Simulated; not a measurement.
# Nd2AlSe3: from a guess to a relaxed structure, part 2 of 3

The task: take a trial cell of Nd2AlSe3 to zero force and stress.

DFT PBE, scalar-relativistic, plane waves, PAW; 4f electrons in the core of a trivalent norm-conserving potential. The steps go on from the part before.

## 3. Coarse relaxation

input.yaml reads:

```yaml
crystal:
  lattice:
    - [6.52046235, 0.0, 0.0]
    - [-3.26023117, 5.64688604, 0.0]
    - [0.0, 0.0, 4.01764515]
  atoms:
    - { symbol: Nd, position: [0.33333333, 0.66666667, 0.0] }
    - { symbol: Nd, position: [0.66666667, 0.33333333, 0.0] }
    - { symbol: Al, position: [0.0, 0.0, 0.0] }
    - { symbol: Se, position: [0.5, 0.0, 0.5] }
    - { symbol: Se, position: [0.5, 0.5, 0.5] }
    - { symbol: Se, position: [0.0, 0.5, 0.5] }
basis:
  ecutwfc: 660
kpoints:
  mp_grid: { grid: [3, 3, 4] }
hamiltonian:
  xc: pbe
  pseudopotentials:
    kind: paw
    paw: { Nd: "pseudopotentials/pbe/nc/lanthanide_3plus/Nd.nc.paw" }
scf:
  occupations: { method: gaussian, width: 0.1 }
  lower_state_search: "off"
output:
  forces: true
  stress: true
  eigenvalues: true
relax:
  adjacent_minimum: "off"
  f_tol: 0.04
  max_steps: 70
  cell: { stress_tol: 0.4 }
```

The run is started by

```bash
$ dft run input.yaml --threads 1 --pin off --max-ram 2560MiB --backend cpu --events-out ev --progress --plain --runs-dir out
```

Log:

```text
Warning: RAYON_NUM_THREADS=1 ignored (pool sized by the plan → 1); use --threads N
Nd: read from a norm-conserving record beside PAW files; such a site has no one-centre terms, and under a hybrid no exact exchange with its core (scaled_semilocal), whatever hamiltonian.pseudopotentials.frozen_core_exchange says
Engine: dft, x86_64-unknown-linux-gnu
Pseudopotentials: kind: paw
Pseudopotential: Nd, nc, valence charge 11, recommended cutoff 653.07327 eV (normal), <dir>
Pseudopotential: Al, paw, valence charge 3, recommended cutoff 420 eV (normal), Al.paw
Pseudopotential: Se, paw, valence charge 16, recommended cutoff 420 eV (normal), Se.paw
Functional definition: PBE
  parameter kappa = 0.804
  parameter beta = 0.06672455060314922
  exchange = pbe_x(kappa = kappa, mu = beta*pi^2/3)
  correlation = pbe_c(beta = beta)
Crystal: 6 atoms, lattice volume = 147.931 Å³
Basis set: ecut = 660 eV, 5675 PW (Γ), exchange–correlation on 120×120×72 points (8 copies of the dense FFT grid, shifted against one another)
Bands: 44, of which v1, the nominal top of the filled ones, is band 37 counted from 1 (36 counted from 0)
Symmetry: 24 space group operations
Space group: P6/mmm (ITA 191), of the structure as read, at distance tolerance 5.3e-5 Å
k-points: 9 of 36
Non-local potential: Nd, projectors of the file, l = 0: 2, l = 1: 2, l = 2: 2, l = 3: 1
Non-local potential: Al, projectors of the file, l = 0: 2, l = 1: 2, l = 2: 1
Non-local potential: Se, projectors of the file, l = 0: 2, l = 1: 2, l = 2: 3, l = 3: 1
PAW form: soft (Blöchl's): semilocal exchange-correlation on the pseudo side does not see the compensation charge
PAW one-centre angular grid: Al, 110 points (default); XC on 64 Gauss nodes
PAW one-centre angular grid: Se, 590 points (default); XC on 64 Gauss nodes
Initial density: superposition of atomic densities (chi_scale 0.1, normalization cell, long waves kept (reshape's long-wave potential 0.00 eV rms))
Initial wavefunctions: pseudopotential atomic-orbital guess
Functional: x = pbe(κ = 0.804, μ = 0.2195149727645171), c = pbe(β = 0.06672455060314922)
SCF iter   1: F=—  HF=-19032.707691 eV  |F-HF|=—  |Δ(HF+E_count)|=         —  Δρ=5.13e-2  dr2=1.01e1  ethr=3.10e-3  ⟨swp⟩=5.9  Hψ=1453  notcnv=0
preconditioner: auto → Resta (q_TF=auto, 2.425 Å⁻¹)  ε∞=5.9  [insulator: Δε(μ)=0.117 eV  Ē_g=7.189 eV  σ=0.100 eV  W_gap=0.54  n_scr=32 (ndim 8)  ℏωp=15.9 eV  f_vac=0.000  D(μ)=2.32/eV (n_scr^D=8)  ε∞_Penn≈5.9]
SCF iter   2: F=—  HF=-19030.193461 eV  |F-HF|=—  |Δ(HF+E_count)|=    2.51e0  Δρ=2.13e-2  dr2=1.77e0  ethr=3.10e-3  ⟨swp⟩=3.1  Hψ=691  notcnv=0  defer=13
SCF iter   3: F=—  HF=-19029.585206 eV  |F-HF|=—  |Δ(HF+E_count)|=   6.08e-1  Δρ=7.77e-3  dr2=1.82e-1  ethr=2.43e-3  ⟨swp⟩=4.0  Hψ=808  notcnv=0  defer=13
SCF iter   4: F=—  HF=-19029.516074 eV  |F-HF|=—  |Δ(HF+E_count)|=   6.91e-2  Δρ=2.07e-3  dr2=1.48e-2  ethr=2.50e-4  ⟨swp⟩=2.9  Hψ=854  notcnv=0  defer=13
SCF iter   5: F=—  HF=-19029.513654 eV  |F-HF|=—  |Δ(HF+E_count)|=   2.42e-3  Δρ=8.73e-4  dr2=1.79e-3  ethr=2.03e-5  ⟨swp⟩=2.0  Hψ=503  notcnv=0  defer=13
SCF iter   6: F=—  HF=-19029.514004 eV  |F-HF|=—  |Δ(HF+E_count)|=   3.50e-4  Δρ=2.05e-4  dr2=8.71e-5  ethr=2.45e-6  ⟨swp⟩=2.0  Hψ=488  notcnv=0  defer=13
SCF iter   7: F=—  HF=-19029.514113 eV  |F-HF|=—  |Δ(HF+E_count)|=   1.09e-4  Δρ=5.27e-5  dr2=5.55e-6  ethr=1.19e-7  ⟨swp⟩=2.0  Hψ=574  notcnv=0  defer=13
SCF iter   8: F=—  HF=-19029.514116 eV  |F-HF|=—  |Δ(HF+E_count)|=   2.96e-6  Δρ=1.36e-5  dr2=3.76e-7  ethr=7.60e-9  ⟨swp⟩=2.0  Hψ=489  notcnv=0  defer=13
SCF iter   9: F=-19029.514116 eV  HF=-19029.514116 eV  |F-HF|=2.28e-9  |Δ(HF+E_count)|=   2.52e-7  Δρ=2.26e-6  dr2=1.21e-8  ethr=1.37e-10  ⟨swp⟩=12.9  Hψ=1909  notcnv=0
SCF 1 converged in 9 iterations: F = -19029.514116 eV  dr2 = 1.21e-8
relax step   1: F+E_penalty+E_count = -19029.51411620 eV  Δ(F+E_penalty+E_count) = +0.000e0 eV  max|allowed force component| = 3.701e-17 eV/Å  Δτ_max = 0.0000 Å  P = +15.946 GPa  Ω = 147.931 Å³  (9 SCF iters, dr2 threshold 1.00e-7 eV, accepted)
Crystal: 6 atoms, lattice volume = 168.031 Å³
Basis set: ecut = 660 eV, 6479 PW (Γ), exchange–correlation on 120×120×72 points (8 copies of the dense FFT grid, shifted against one another)
Initial density: handed on by an earlier stage of this run
Initial wavefunctions: those handed on with the density
iter 1 solved again at ethr=4.89e-4 eV; its pass at ethr=3.10e-3 eV (dr2=3.57e-1 eV) is discarded
SCF iter   1: F=—  HF=-19030.959677 eV  |F-HF|=—  |Δ(HF+E_count)|=         —  Δρ=7.92e-3  dr2=3.58e-1  ethr=4.89e-4  ⟨swp⟩=1.4  Hψ=2146  notcnv=0
preconditioner: auto → LDOS  [metal: Δε(μ)=0.073 eV  Ē_g=7.334 eV  σ=0.100 eV  W_gap=0.38  n_scr=32 (ndim 8)  ℏωp=14.9 eV  f_vac=0.014  D(μ)=1.98/eV (n_scr^D=6)  β→1.0]
SCF iter   2: F=—  HF=-19030.863811 eV  |F-HF|=—  |Δ(HF+E_count)|=   9.59e-2  Δρ=5.89e-3  dr2=1.06e-1  ethr=4.89e-4  ⟨swp⟩=3.0  Hψ=699  notcnv=0  defer=2
preconditioner: auto → Resta (q_TF=auto, 2.374 Å⁻¹)  ε∞=5.4  [insulator: Δε(μ)=0.394 eV  Ē_g=7.136 eV  σ=0.100 eV  W_gap=0.65  n_scr=32 (ndim 8)  ℏωp=14.9 eV  f_vac=0.008  D(μ)=2.03/eV (n_scr^D=6)  ε∞_Penn≈5.4  β→0.5]
SCF iter   3: F=—  HF=-19030.838155 eV  |F-HF|=—  |Δ(HF+E_count)|=   2.57e-2  Δρ=1.07e-3  dr2=5.38e-3  ethr=1.45e-4  ⟨swp⟩=2.1  Hψ=616  notcnv=0  defer=8
SCF iter   4: F=—  HF=-19030.836696 eV  |F-HF|=—  |Δ(HF+E_count)|=   1.46e-3  Δρ=4.35e-4  dr2=5.52e-4  ethr=7.37e-6  ⟨swp⟩=3.1  Hψ=780  notcnv=0  defer=8
SCF iter   5: F=—  HF=-19030.836714 eV  |F-HF|=—  |Δ(HF+E_count)|=   1.78e-5  Δρ=1.41e-4  dr2=4.52e-5  ethr=7.55e-7  ⟨swp⟩=3.0  Hψ=686  notcnv=0  defer=8
SCF iter   6: F=—  HF=-19030.836733 eV  |F-HF|=—  |Δ(HF+E_count)|=   1.88e-5  Δρ=3.50e-5  dr2=3.21e-6  ethr=6.20e-8  ⟨swp⟩=2.0  Hψ=482  notcnv=0  defer=8
SCF iter   7: F=-19030.836735 eV  HF=-19030.836735 eV  |F-HF|=8.21e-8  |Δ(HF+E_count)|=   2.12e-6  Δρ=8.22e-6  dr2=2.38e-7  ethr=8.22e-10  ⟨swp⟩=10.6  Hψ=1770  notcnv=0
SCF 2 converged in 7 iterations: F = -19030.836735 eV  dr2 = 2.38e-7
relax step   2: F+E_penalty+E_count = -19030.83673487 eV  Δ(F+E_penalty+E_count) = -1.323e0 eV  max|allowed force component| = 1.619e-17 eV/Å  Δτ_max = 0.0000 Å  P = +5.069 GPa  Ω = 168.031 Å³  energy of the carried Pulay correction = -2.998e-4 eV  (7 SCF iters, dr2 threshold 6.00e-7 eV, accepted)
Crystal: 6 atoms, lattice volume = 179.498 Å³
Basis set: ecut = 660 eV, 6887 PW (Γ), exchange–correlation on 120×120×72 points (8 copies of the dense FFT grid, shifted against one another)
iter 1 solved again at ethr=1.36e-4 eV; its pass at ethr=3.10e-3 eV (dr2=9.96e-2 eV) is discarded
SCF iter   1: F=—  HF=-19031.432172 eV  |F-HF|=—  |Δ(HF+E_count)|=         —  Δρ=4.90e-3  dr2=9.98e-2  ethr=1.36e-4  ⟨swp⟩=1.3  Hψ=2253  notcnv=0
preconditioner: auto → Resta (q_TF=auto, 2.348 Å⁻¹)  ε∞=4.9  [insulator: Δε(μ)=0.214 eV  Ē_g=7.248 eV  σ=0.100 eV  W_gap=0.70  n_scr=44 (ndim 8)  ℏωp=14.4 eV  f_vac=0.008  D(μ)=2.19/eV (n_scr^D=6)  ε∞_Penn≈4.9]
SCF iter   2: F=—  HF=-19031.406725 eV  |F-HF|=—  |Δ(HF+E_count)|=   2.54e-2  Δρ=2.23e-3  dr2=2.27e-2  ethr=1.36e-4  ⟨swp⟩=2.0  Hψ=510  notcnv=0
SCF iter   3: F=—  HF=-19031.400009 eV  |F-HF|=—  |Δ(HF+E_count)|=   6.72e-3  Δρ=5.78e-4  dr2=1.38e-3  ethr=3.11e-5  ⟨swp⟩=2.1  Hψ=543  notcnv=0
SCF iter   4: F=—  HF=-19031.399739 eV  |F-HF|=—  |Δ(HF+E_count)|=   2.70e-4  Δρ=2.69e-4  dr2=2.86e-4  ethr=1.89e-6  ⟨swp⟩=2.0  Hψ=724  notcnv=0
SCF iter   5: F=—  HF=-19031.399829 eV  |F-HF|=—  |Δ(HF+E_count)|=   9.02e-5  Δρ=9.11e-5  dr2=2.94e-5  ethr=3.92e-7  ⟨swp⟩=2.0  Hψ=509  notcnv=0
SCF iter   6: F=—  HF=-19031.399840 eV  |F-HF|=—  |Δ(HF+E_count)|=   1.04e-5  Δρ=2.39e-5  dr2=1.64e-6  ethr=4.03e-8  ⟨swp⟩=2.1  Hψ=520  notcnv=0
SCF iter   7: F=-19031.399841 eV  HF=-19031.399841 eV  |F-HF|=2.00e-9  |Δ(HF+E_count)|=   8.17e-7  Δρ=6.02e-6  dr2=8.04e-8  ethr=8.22e-10  ⟨swp⟩=8.2  Hψ=1722  notcnv=0
SCF 3 converged in 7 iterations: F = -19031.399841 eV  dr2 = 8.04e-8
relax step   3: F+E_penalty+E_count = -19031.39984061 eV  Δ(F+E_penalty+E_count) = -5.631e-1 eV  max|allowed force component| = 1.137e-17 eV/Å  Δτ_max = 0.0000 Å  P = +2.393 GPa  Ω = 179.498 Å³  energy of the carried Pulay correction = -4.683e-4 eV  (7 SCF iters, dr2 threshold 6.00e-7 eV, accepted)
Crystal: 6 atoms, lattice volume = 190.237 Å³
Basis set: ecut = 660 eV, 7373 PW (Γ), exchange–correlation on 120×120×72 points (8 copies of the dense FFT grid, shifted against one another)
iter 1 solved again at ethr=4.09e-4 eV; its pass at ethr=3.10e-3 eV (dr2=2.99e-1 eV) is discarded
SCF iter   1: F=—  HF=-19031.692902 eV  |F-HF|=—  |Δ(HF+E_count)|=         —  Δρ=6.79e-3  dr2=2.98e-1  ethr=4.09e-4  ⟨swp⟩=1.0  Hψ=2109  notcnv=0
preconditioner: auto → Kerker (q_TF=auto, 2.326 Å⁻¹)  [metal: Δε(μ)=0.093 eV  Ē_g=7.134 eV  σ=0.100 eV  W_gap=0.48  n_scr=44 (ndim 8)  ℏωp=14.0 eV  f_vac=0.005  D(μ)=2.77/eV (n_scr^D=8)]
SCF iter   2: F=—  HF=-19031.654311 eV  |F-HF|=—  |Δ(HF+E_count)|=   3.86e-2  Δρ=4.22e-3  dr2=1.38e-1  ethr=4.09e-4  ⟨swp⟩=1.0  Hψ=396  notcnv=0
preconditioner: auto → Resta (q_TF=auto, 2.326 Å⁻¹)  ε∞=4.9  [insulator: Δε(μ)=0.161 eV  Ē_g=7.097 eV  σ=0.100 eV  W_gap=0.72  n_scr=44 (ndim 8)  ℏωp=14.0 eV  f_vac=0.005  D(μ)=2.80/eV (n_scr^D=8)  ε∞_Penn≈4.9]
SCF iter   3: F=—  HF=-19031.625837 eV  |F-HF|=—  |Δ(HF+E_count)|=   2.85e-2  Δρ=7.42e-4  dr2=1.43e-3  ethr=1.89e-4  ⟨swp⟩=2.1  Hψ=555  notcnv=0
SCF iter   4: F=—  HF=-19031.626179 eV  |F-HF|=—  |Δ(HF+E_count)|=   3.42e-4  Δρ=4.32e-4  dr2=6.37e-4  ethr=1.96e-6  ⟨swp⟩=2.0  Hψ=800  notcnv=0  defer=2
SCF iter   5: F=—  HF=-19031.626362 eV  |F-HF|=—  |Δ(HF+E_count)|=   1.83e-4  Δρ=2.01e-4  dr2=2.15e-4  ethr=8.73e-7  ⟨swp⟩=3.0  Hψ=723  notcnv=0  defer=2
SCF iter   6: F=—  HF=-19031.626540 eV  |F-HF|=—  |Δ(HF+E_count)|=   1.78e-4  Δρ=4.55e-5  dr2=9.61e-6  ethr=2.95e-7  ⟨swp⟩=2.0  Hψ=476  notcnv=0  defer=2
SCF iter   7: F=-19031.626545 eV  HF=-19031.626545 eV  |F-HF|=6.92e-8  |Δ(HF+E_count)|=   5.49e-6  Δρ=8.57e-6  dr2=2.54e-7  ethr=8.22e-10  ⟨swp⟩=9.1  Hψ=1856  notcnv=0
SCF 4 converged in 7 iterations: F = -19031.626545 eV  dr2 = 2.54e-7
relax step   4: F+E_penalty+E_count = -19031.62654544 eV  Δ(F+E_penalty+E_count) = -2.267e-1 eV  max|allowed force component| = 7.517e-18 eV/Å  Δτ_max = 0.0000 Å  P = +0.422 GPa  Ω = 190.237 Å³  energy of the carried Pulay correction = -6.184e-4 eV  (7 SCF iters, dr2 threshold 6.00e-7 eV, accepted)
Crystal: 6 atoms, lattice volume = 193.831 Å³
Basis set: ecut = 660 eV, 7385 PW (Γ), exchange–correlation on 120×120×72 points (8 copies of the dense FFT grid, shifted against one another)
iter 1 solved again at ethr=8.65e-5 eV; its pass at ethr=3.10e-3 eV (dr2=6.31e-2 eV) is discarded
SCF iter   1: F=—  HF=-19031.668463 eV  |F-HF|=—  |Δ(HF+E_count)|=         —  Δρ=3.13e-3  dr2=6.26e-2  ethr=8.65e-5  ⟨swp⟩=1.9  Hψ=2157  notcnv=0
preconditioner: auto → Kerker (q_TF=auto, 2.319 Å⁻¹)  [metal: Δε(μ)=0.085 eV  Ē_g=7.069 eV  σ=0.100 eV  W_gap=0.45  n_scr=32 (ndim 8)  ℏωp=13.9 eV  f_vac=0.000  D(μ)=2.43/eV (n_scr^D=6)]
SCF iter   2: F=—  HF=-19031.660645 eV  |F-HF|=—  |Δ(HF+E_count)|=   7.82e-3  Δρ=1.95e-3  dr2=2.82e-2  ethr=8.58e-5  ⟨swp⟩=1.0  Hψ=396  notcnv=0
preconditioner: auto → Resta (q_TF=auto, 2.319 Å⁻¹)  ε∞=4.9  [insulator: Δε(μ)=0.100 eV  Ē_g=7.056 eV  σ=0.100 eV  W_gap=0.50  n_scr=32 (ndim 8)  ℏωp=13.9 eV  f_vac=0.000  D(μ)=2.53/eV (n_scr^D=6)  ε∞_Penn≈4.9]
SCF iter   3: F=—  HF=-19031.654926 eV  |F-HF|=—  |Δ(HF+E_count)|=   5.72e-3  Δρ=3.35e-4  dr2=2.83e-4  ethr=3.86e-5  ⟨swp⟩=2.0  Hψ=478  notcnv=0
SCF iter   4: F=—  HF=-19031.655034 eV  |F-HF|=—  |Δ(HF+E_count)|=   1.08e-4  Δρ=2.06e-4  dr2=1.21e-4  ethr=3.88e-7  ⟨swp⟩=2.2  Hψ=731  notcnv=0
SCF iter   5: F=—  HF=-19031.655082 eV  |F-HF|=—  |Δ(HF+E_count)|=   4.83e-5  Δρ=1.01e-4  dr2=4.01e-5  ethr=1.66e-7  ⟨swp⟩=2.4  Hψ=720  notcnv=0
SCF iter   6: F=—  HF=-19031.655102 eV  |F-HF|=—  |Δ(HF+E_count)|=   2.00e-5  Δρ=2.30e-5  dr2=2.51e-6  ethr=5.49e-8  ⟨swp⟩=2.0  Hψ=494  notcnv=0
SCF iter   7: F=-19031.655104 eV  HF=-19031.655104 eV  |F-HF|=3.23e-8  |Δ(HF+E_count)|=   1.50e-6  Δρ=3.82e-6  dr2=4.91e-8  ethr=8.22e-10  ⟨swp⟩=8.0  Hψ=1724  notcnv=0
SCF 5 converged in 7 iterations: F = -19031.655104 eV  dr2 = 4.91e-8
relax step   5: F+E_penalty+E_count = -19031.65510400 eV  Δ(F+E_penalty+E_count) = -2.856e-2 eV  max|allowed force component| = 1.084e-17 eV/Å  Δτ_max = 0.0000 Å  P = +0.047 GPa  Ω = 193.831 Å³  energy of the carried Pulay correction = -6.699e-4 eV  (7 SCF iters, dr2 threshold 6.00e-7 eV, accepted)
Basis set: ecut = 660 eV, 7385 PW (Γ), exchange–correlation on 128×128×72 points (8 copies of the dense FFT grid, shifted against one another)
Initial wavefunctions: pseudopotential atomic-orbital guess (no wavefunctions were taken with the density)
iter 1 solved again at ethr=2.08e-7 eV; its pass at ethr=3.10e-3 eV (dr2=1.52e-4 eV) is discarded
SCF iter   1: F=—  HF=-19031.677777 eV  |F-HF|=—  |Δ(HF+E_count)|=         —  Δρ=6.99e-4  dr2=6.55e-5  ethr=2.08e-7  ⟨swp⟩=4.0  Hψ=2522  notcnv=0
preconditioner: auto → Kerker (q_TF=auto, 2.319 Å⁻¹)  [metal: Δε(μ)=0.103 eV  Ē_g=7.046 eV  σ=0.100 eV  W_gap=0.47  n_scr=32 (ndim 8)  ℏωp=13.9 eV  f_vac=0.000  D(μ)=2.55/eV (n_scr^D=6)]
SCF iter   2: F=—  HF=-19031.680375 eV  |F-HF|=—  |Δ(HF+E_count)|=   2.60e-3  Δρ=3.63e-4  dr2=1.82e-5  ethr=8.97e-8  ⟨swp⟩=2.0  Hψ=510  notcnv=0
SCF iter   3: F=—  HF=-19031.681261 eV  |F-HF|=—  |Δ(HF+E_count)|=   8.86e-4  Δρ=8.81e-6  dr2=3.20e-8  ethr=2.49e-8  ⟨swp⟩=2.0  Hψ=581  notcnv=0
SCF iter   4: F=—  HF=-19031.681372 eV  |F-HF|=—  |Δ(HF+E_count)|=   1.10e-4  Δρ=1.61e-6  dr2=3.96e-9  ethr=5.26e-12  ⟨swp⟩=7.4  Hψ=1859  notcnv=0
SCF iter   5: F=-19031.681372 eV  HF=-19031.681372 eV  |F-HF|=7.68e-10  |Δ(HF+E_count)|=   2.70e-9  Δρ=5.05e-7  dr2=7.36e-10  ethr=5.26e-12  ⟨swp⟩=4.0  Hψ=1293  notcnv=0
SCF 6 converged in 5 iterations: F = -19031.681372 eV  dr2 = 7.36e-10
relax step   6: F+E_penalty+E_count = -19031.68137166 eV  Δ(F+E_penalty+E_count) = -2.627e-2 eV  max|allowed force component| = 1.084e-17 eV/Å  Δτ_max = 0.0000 Å  P = +0.272 GPa  Ω = 193.831 Å³  stress off target by 3.45e-1 GPa  SCF on the basis re-selected at this cell (its energy is not comparable with the rows above)  (5 SCF iters)
basis re-selected at this cell: Δ(F+E_penalty+E_count) = -2.627e-2 eV, ΔP = +0.225 GPa vs the last step (what re-selecting the basis moved, of the pressure what is left beyond the Pulay correction that the steps carried, after the strain that the cell walked since its last selection, with what the two solves' SCF thresholds leave and, on support functions, any second-order correction that the steps lacked; it is no measure of the basis error at this ecutwfc). The dense FFT grid was sized anew with the basis: this SCF ran on 64×64×36 points, the steps before it on 60×60×36, so part of this shift can come from that change (see relax.cell in the input reference). This SCF's stress stands 3.45e-1 GPa from its target on what of the cell is left free (relax.cell.stress_tol is 4.00e-1 GPa) and its largest allowed force component is 1.08e-17 eV/Å (relax.f_tol is 4.00e-2 eV/Å): within both
SCF converged after 5 iterations
Free energy (F): -19031.681372 eV
Harris-Foulkes:  -19031.681372 eV  (|F-HF|=7.68e-10)
Internal energy: -19031.668619 eV  (E = F + TS)
E sigma→0 (E₀):  -19031.674995 eV
Entropy (-TS):   -0.012753 eV (-2.125 meV/atom)
Fermi energy:    7.409601 eV
--- Per-component energies (eV) ---
  E_band       = -1414.043412
  E_kinetic    = 853.885395
  E_local      = -11018.163674  (includes V_loc(G=0)·N_el)
  E_nonlocal   = -1672.728151
  E_hartree    = 5224.011239
  E_xc         = -860.014640
  E_vxc        = -681.194384  (∫ρ·V_xc dr)
  E_paw        = -6199.508027  (= ΣΔE_a)
  E_vpaw       = 656.134661  (= ΣTr[D̂ρ^β])
  E_aug_tail   = -0.000188  (compensation charges beyond the density's cutoff)
  E_ewald      = -5359.150574
  E_smearing   = -0.012753  (= −TS)
  E_closure    = 0.000000  (closes the sum)
  Σ components = -19031.681372   (vs F -19031.681372, Δ=0.00e0)
--- Forces (eV/Å), atoms counted from 1 ---
  atom   1  Nd     0.00000000    -0.00000000    -0.00000000
  atom   2  Nd    -0.00000000     0.00000000     0.00000000
  atom   3  Al    -0.00000000    -0.00000000     0.00000000
  atom   4  Se    -0.00000000    -0.00000000     0.00000000
  atom   5  Se    -0.00000000    -0.00000000     0.00000000
  atom   6  Se     0.00000000     0.00000000     0.00000000
  max |Σ_I F_I| component: 4.63e-18 eV/Å
--- Stress (GPa, compression-positive) ---
        0.344547      -0.000000       0.000000
       -0.000000       0.344547      -0.000000
        0.000000      -0.000000       0.125874
  P = ⅓ Tr σ = 0.2717 GPa (2.717 kbar)
--- Band table (eV; the first three rows and the last of 9) ---
  k-point 0: bands = ["-40.0661", "-40.0658", "-40.0658", "-40.0569", "-40.0565", "-40.0565", "-40.0470", "-40.0470", "-40.0470", "-40.0427", "-40.0423", "-40.0423", "-40.0415", "-40.0415", "-40.0409", "-31.1525", "-31.1449", "-12.4829", "-12.4829", "-12.2987", "-12.2987", "-12.0751", "-12.0360", "-5.9112", "-5.0180", "-5.0180", "2.0389", "2.5677", "3.7329", "3.7329", "4.7294", "4.7294", "5.4449", "5.4449", "5.9300", "6.0046", "6.6982", "8.7454", "8.7454", "8.9869", "8.9869", "9.4453", "9.4453", "9.6203"]
  k-point 1: bands = ["-40.0664", "-40.0659", "-40.0659", "-40.0566", "-40.0563", "-40.0563", "-40.0471", "-40.0471", "-40.0470", "-40.0426", "-40.0423", "-40.0423", "-40.0415", "-40.0415", "-40.0409", "-31.1397", "-31.1316", "-12.4095", "-12.4095", "-12.3744", "-12.2703", "-12.2631", "-12.2631", "-5.4179", "-5.1492", "-5.1492", "2.8499", "3.0415", "3.6708", "3.6708", "4.0820", "4.0820", "4.2193", "5.0096", "5.0096", "6.2193", "8.4193", "8.5899", "8.5899", "8.7605", "9.7319", "9.7319", "10.1858", "10.3262"]
  k-point 2: bands = ["-40.0666", "-40.0660", "-40.0660", "-40.0564", "-40.0560", "-40.0560", "-40.0472", "-40.0472", "-40.0471", "-40.0425", "-40.0423", "-40.0423", "-40.0414", "-40.0414", "-40.0409", "-31.1268", "-31.1182", "-12.6439", "-12.4906", "-12.3332", "-12.3332", "-12.2268", "-12.2268", "-5.2889", "-5.2889", "-4.9022", "2.3867", "3.2374", "3.2374", "3.6775", "3.6775", "4.2494", "4.2500", "5.6341", "5.6341", "6.4635", "6.8670", "7.3958", "7.3958", "9.7054", "9.7054", "10.4303", "10.4303", "10.6226"]
  k-point 8: bands = ["-40.0663", "-40.0663", "-40.0660", "-40.0562", "-40.0562", "-40.0560", "-40.0472", "-40.0471", "-40.0471", "-40.0424", "-40.0424", "-40.0422", "-40.0415", "-40.0412", "-40.0412", "-31.1225", "-31.1225", "-12.5687", "-12.5687", "-12.3397", "-12.2804", "-12.2804", "-12.2202", "-5.2940", "-5.0960", "-5.0960", "3.1117", "3.1117", "3.5367", "3.7506", "3.8238", "3.8238", "3.8253", "4.4616", "5.7278", "5.7278", "7.4990", "8.0524", "8.0524", "9.3996", "9.9107", "10.4708", "10.4708", "11.1773"]
--- Relaxed structure (5 steps of the walk, 5 accepted, 1 SCFs on fresh bases) ---
  F+E_penalty+E_count = -19031.68137166 eV   max|allowed force component| = 1.084e-17 eV/Å   (the final SCF, on the basis selected at the relaxed cell)
  cell:  # Å, volume = 193.8309 Å³
    - [7.627027474067234, -3.376651968122101e-9, 7.914885303027763e-35]
    - [-3.8135137341093515, 6.60519954959241, -1.0811934385906738e-34]
    - [4.876832167443758e-35, -4.876832167443761e-35, 3.8475267907032413]
  atoms:
    - { symbol: Nd, position: [0.33333333333333337, 0.6666666666666666, -1.2924622940926127e-34] }
    - { symbol: Nd, position: [0.6666666666666667, 0.3333333333333333, -1.3623701065226056e-34] }
    - { symbol: Al, position: [-1.795621610780118e-34, -3.955354763377916e-35, 9.545745340143121e-35] }
    - { symbol: Se, position: [0.49999999999999994, -5.169878828087257e-26, 0.5000000000000001] }
    - { symbol: Se, position: [0.5, 0.5, 0.5000000000000001] }
    - { symbol: Se, position: [2.7755575615628914e-17, 0.5000000000000001, 0.5000000000000001] }
```

It took 1.8 min on 1 thread of Intel Xeon at 2.50GHz (Skylake/Cascade Lake), shared host; peak memory 0.58 GiB.

Relaxation path:

| step | E - E(step 1) (eV/cell) | largest force component (eV/Å) | pressure (GPa) | volume (Å³) |
| --- | --- | --- | --- | --- |
| 1 | 0.0000 | 0.0000 | 15.95 | 147.93 |
| 2 | -1.3226 | 0.0000 | 5.07 | 168.03 |
| 3 | -1.8857 | 0.0000 | 2.39 | 179.50 |
| 4 | -2.1124 | 0.0000 | 0.42 | 190.24 |
| 5 | -2.1410 | 0.0000 | 0.05 | 193.83 |
| 6 | -2.1673 | 0.0000 | 0.27 | 193.83 |

Step 1 is the start. Step 6 repeats the geometry before it on a plane-wave basis chosen anew for that cell, so its energy need not be comparable with the rows above.

|  | before | after | change |
| --- | --- | --- | --- |
| a (Å) | 6.520 | 7.627 | +17.0 % |
| b (Å) | 6.520 | 7.627 | +17.0 % |
| c (Å) | 4.018 | 3.848 | -4.2 % |
| volume (Å³/atom) | 24.66 | 32.31 | +31.0 % |
| shortest distance (Å) | 2.753 | 2.924 | +6.2 % |
| space group (0.01 Å) | P6/mmm | P6/mmm | same |

The run keeps the 24 symmetry operations of the start, so it could not have lowered the symmetry.

[end of part 2 of 3]
